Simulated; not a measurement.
# Ti3C: the cost of one run

Program: an electronic-structure code. Level of theory: DFT PBE, scalar-relativistic, plane waves, PAW. These are calculated values, not measurements.

6 further runs of the same task are left out: 1 for a known fault of the program, 5 set aside as unsound or not needed.

**1. The starting structure**

It takes space group Fm-3m (No. 225, cubic). The conventional cell has a = 4.112 Å, b = 4.112 Å, c = 4.112 Å, α = 90.00°, β = 90.00°, γ = 90.00°. Ti (site symmetry m-3m) has 12 Ti at 2.91 Å in its first shell of neighbours.

Structure file:

```
CELL_PARAMETERS angstrom
0.00000 2.05594 2.05594
2.05594 0.00000 2.05594
2.05594 2.05594 0.00000
ATOMIC_POSITIONS crystal
Ti 0.00000 0.00000 0.00000
```

It is the result of an earlier relaxation at this level (volume 17.38 Å³/atom; gap on the mesh: none (metal)).

**2. The grid**

Atoms count from 1 in the order of the input.

C is moved over the surface cell; relaxed at each place: the height of the adsorbate's atoms; substrate rigid; the origin of the map has the adsorbate above Ti3.

- position of C4 along the first surface vector, from above Ti3: 6 values from 0.000 to 0.833, periodic
- position of C4 along the second surface vector, from above Ti3: 6 values from 0.000 to 0.833, periodic

Relaxed at each point: the height of the adsorbate's atoms; substrate rigid. Points are written as (first, second).

The two vectors of the plane (Å): (2.908, 0.000, 0.000); (-1.454, 2.518, 0.000).

**3. The run at (0/6, 0/6) of the map's two axes**

File input.yaml:

```yaml
crystal:
  lattice:
    - [2.9075446938, 0.0, 0.0]
    - [-1.4537723469, 2.5180075675, 0.0]
    - [0.0, 0.0, 19.9935259089]
  atoms:
    - { symbol: Ti, position: [0.6666666667, 0.3333333333, 0.2000647619] }
    - { symbol: Ti, position: [0.3333333333, 0.6666666667, 0.3124429307] }
    - { symbol: Ti, position: [0.0, 0.0, 0.4248138096] }
    - { symbol: C, position: [0.0, 0.0, 0.5428520191] }
basis:
  ecutwfc: 420
kpoints:
  mp_grid: { grid: [9, 9, 1] }
hamiltonian:
  xc: pbe
  pseudopotentials: { kind: paw, paw: { folder: soft_1 } }
scf:
  occupations: { method: gaussian, width: 0.1 }
output:
  forces: true
  eigenvalues: true
relax:
  adjacent_minimum: "off"
  f_tol: 0.025
  max_steps: 16
  constraints: [{ sites: [0, 1, 2] }, { sites: [3], fix: xy }]
efield:
  axis: 3
  dipole_correction: true
  ramp_width: 0.04
```

On the command line:

```console
dft run input.yaml --threads 1 --pin off --max-ram 3072MiB --backend cpu --events-out ev --progress --plain --runs-dir out
```

Q: Estimate wall time and peak memory on 1 thread of Arm Neoverse V2, shared host.

About 21 s, with a peak of 0.34 GiB.
